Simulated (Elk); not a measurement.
Input of an Elk 11.2.3 (patched build) run:

elk.in

```
tasks
  0
  21

xctype
  20

rgkmax
  8.0

gmaxvr
  14.0

lmaxapw
  10

lmaxo
  10

nrmtscf
  1.5

nempty
  8

epspot
  1e-06

epsengy
  1e-05

maxscl
  120

stype
  3

swidth
  0.001837466

tforce
  .true.

plot1d
  8 80
  0.0 0.0 0.0
  0.0 0.5 0.0
  0.5 0.5 0.0
  0.0 0.0 0.0
  0.0 0.0 0.5
  0.0 0.5 0.5
  0.5 0.5 0.5
  0.0 0.0 0.5

sppath
  './'

avec
  9.40373073041 0.00000000000 0.00000000000
  0.00000000000 9.40373073041 0.00000000000
  0.00000000000 0.00000000000 9.59180534502

atoms
  2
  'Ga.in'
  2
  0.0000000000 0.0000000000 0.0000000000   0.000 0.000 0.000
  0.5000000000 0.5000000000 0.5000000000   0.000 0.000 0.000
  'As.in'
  3
  0.0000000000 0.5000000000 0.5000000000   0.000 0.000 0.000
  0.5000000000 0.0000000000 0.5000000000   0.000 0.000 0.000
  0.5000000000 0.5000000000 0.0000000000   0.000 0.000 0.000

ngridk
  5 5 5
```

Contents of Ga.in:

```
 'Ga'                                       : spsymb
 'gallium'                                  : spname
  -31.0000                                  : spzn
   127097.2539                              : spmass
  0.359211E-06    2.1500    55.5610    500    : rminsp, rmt, rmaxsp, nrmt
  11                                        : nstsp
   1   0   1   2.00000  T                   : nsp, lsp, ksp, occsp, spcore
   2   0   1   2.00000  T
   2   1   1   2.00000  T
   2   1   2   4.00000  T
   3   0   1   2.00000  T
   3   1   1   2.00000  T
   3   1   2   4.00000  T
   3   2   2   4.00000  F
   3   2   3   6.00000  F
   4   0   1   2.00000  F
   4   1   1   1.00000  F
   1                                        : apword
    0.1500   0  F                           : apwe0, apwdm, apwve
   0                                        : nlx
   4                                        : nlorb
   0   2                                    : lorbl, lorbord
    0.1500   0  F                           : lorbe0, lorbdm, lorbve
    0.1500   1  F
   1   2                                    : lorbl, lorbord
    0.1500   0  F                           : lorbe0, lorbdm, lorbve
    0.1500   1  F
   2   2                                    : lorbl, lorbord
    0.1500   0  F                           : lorbe0, lorbdm, lorbve
    0.1500   1  F
   2   2                                    : lorbl, lorbord
    0.1500   0  F                           : lorbe0, lorbdm, lorbve
   -0.7036   0  T
```

The input As.in:

```
 'As'                                       : spsymb
 'arsenic'                                  : spname
  -33.0000                                  : spzn
   136573.7220                              : spmass
  0.348155E-06    2.1500    44.7786    500    : rminsp, rmt, rmaxsp, nrmt
  12                                        : nstsp
   1   0   1   2.00000  T                   : nsp, lsp, ksp, occsp, spcore
   2   0   1   2.00000  T
   2   1   1   2.00000  T
   2   1   2   4.00000  T
   3   0   1   2.00000  T
   3   1   1   2.00000  T
   3   1   2   4.00000  T
   3   2   2   4.00000  F
   3   2   3   6.00000  F
   4   0   1   2.00000  F
   4   1   1   1.00000  F
   4   1   2   2.00000  F
   1                                        : apword
    0.1500   0  F                           : apwe0, apwdm, apwve
   0                                        : nlx
   5                                        : nlorb
   0   2                                    : lorbl, lorbord
    0.1500   0  F                           : lorbe0, lorbdm, lorbve
    0.1500   1  F
   1   2                                    : lorbl, lorbord
    0.1500   0  F                           : lorbe0, lorbdm, lorbve
    0.1500   1  F
   2   2                                    : lorbl, lorbord
    0.1500   0  F                           : lorbe0, lorbdm, lorbve
    0.1500   1  F
   2   2                                    : lorbl, lorbord
    0.1500   0  F                           : lorbe0, lorbdm, lorbve
   -1.4917   0  T
   0   2                                    : lorbl, lorbord
    0.1500   0  F                           : lorbe0, lorbdm, lorbve
   -0.5401   0  T
```

Potentials or basis: APW+lo.

Run with:

```console
$ OMP_NUM_THREADS=8 elk
```

(1) Estimate the band gap along the path.

(2) Estimate the density of states at the Fermi level.

## Answers

(1) none (metal or under the smearing width).

(2) 5.28 states/eV per cell.

Caveat: this basis is too plain for energies of distortion; some core charge leaks from the spheres.

Cost: the PBE band structure behind this (5 atoms in its input) needed 57 s of wall time on 8 threads of Arm Neoverse V1. The host was shared, so the time is rough.
